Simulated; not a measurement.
A first try at a test of scalar relativity of GaO (charge +1), using the DFT code, driven from Python.

The script, `gao_x2c.py`:
```python
"""GaO(+) with and without the spin-free two-component Hamiltonian."""

import dft as az
from ase import Atoms
import numpy as np


def main() -> None:
    atoms = Atoms(["Ga", "O"], positions=[
        (0.0, 0.0, 0.0),
        (0.0, 0.0, 1.905),
    ])
    geometry = az.Crystal.molecule_from_ase(atoms)

    model = (
        geometry.calculation()
        .functional("B3LYP")
        .charge(1)
        .spin("collinear", total=2)
        .basis(500)
        .forces()
    )
    # a set contracted for a scalar-relativistic Hamiltonian goes with the relativistic run
    sets = {"none": "cc-pVTZ", "scalar": "cc-pVTZ-DK"}
    found = {kind: model.basis(gaussian=basis).pseudopotentials(relativity=kind).run(threads=1).report for kind, basis in sets.items()}
    for kind, each in found.items():
        dipole = 4.803205 * np.linalg.norm(each["charge_distribution"]["dipole_moment_e_ang"])
        print(f"{kind:7s} E = {each['free_energy_ev']:.4f} eV  dipole {dipole:.3f} D  largest force component {np.abs(each['forces_ev_ang']).max():.4f} eV/A")
    print(f"relativity lowers the total energy by {found['none']['free_energy_ev'] - found['scalar']['free_energy_ev']:.3f} eV")


if __name__ == "__main__":
    main()
```

```console
$ python gao_x2c.py
Traceback (most recent call last):
  File "gao_x2c.py", line 33, in <module>
    main()
    ~~~~^^
  File "gao_x2c.py", line 25, in main
    found = {kind: model.basis(gaussian=basis).pseudopotentials(relativity=kind).run(threads=1).report for kind, basis in sets.items()}
                   ~~~~~~~~~~~~~~~~~~~~~~~~~~~~~~~~~~~~~~~~~~~~~~~~~~~~~~~~~~~~~~~~~^^^^^^^^^^^
  ...
dft.RefusalError: invalid value for `basis.gaussian`: such a run doesn't read basis.ecutwfc; remove what it names
```
(Library frames cut from the traceback.)

What is wrong, and how is it mended?

The fault: a plane-wave cutoff beside a Gaussian basis. Mended:

```diff
--- before
+++ after
@@ -19,3 +19,2 @@
         .spin("collinear", total=2)
-        .basis(500)
         .forces()
```

The mended script runs so:

```console
$ python gao_x2c.py
none    E = -54416.8031 eV  dipole 2.219 D  largest force component 0.0558 eV/A
scalar  E = -54935.0898 eV  dipole 2.074 D  largest force component 0.2305 eV/A
relativity lowers the total energy by 518.287 eV
```

Reading the output:
- Total energies depend on the basis set; only differences at equal settings carry meaning.
- The geometry is a force-field or estimated start, not a minimum of this method. The basis set changes with the Hamiltonian (a set recontracted for scalar relativity), and most of the change in the total lies in the cores.
- The run takes the species as open-shell (spin multiplicity 3), which needn't be its ground state.
- An ion's dipole depends on the origin; the program takes it about the centre of nuclear charge.
- b3lyp holds the VWN-RPA fit, as in Gaussian; the form of ORCA and Turbomole is b3lyp5.
- The spin state was assumed, and another may lie lower.
- The whole script took 5.9 s on 1 thread of Arm Neoverse V1 (shared host), peak memory 0.21 GiB.
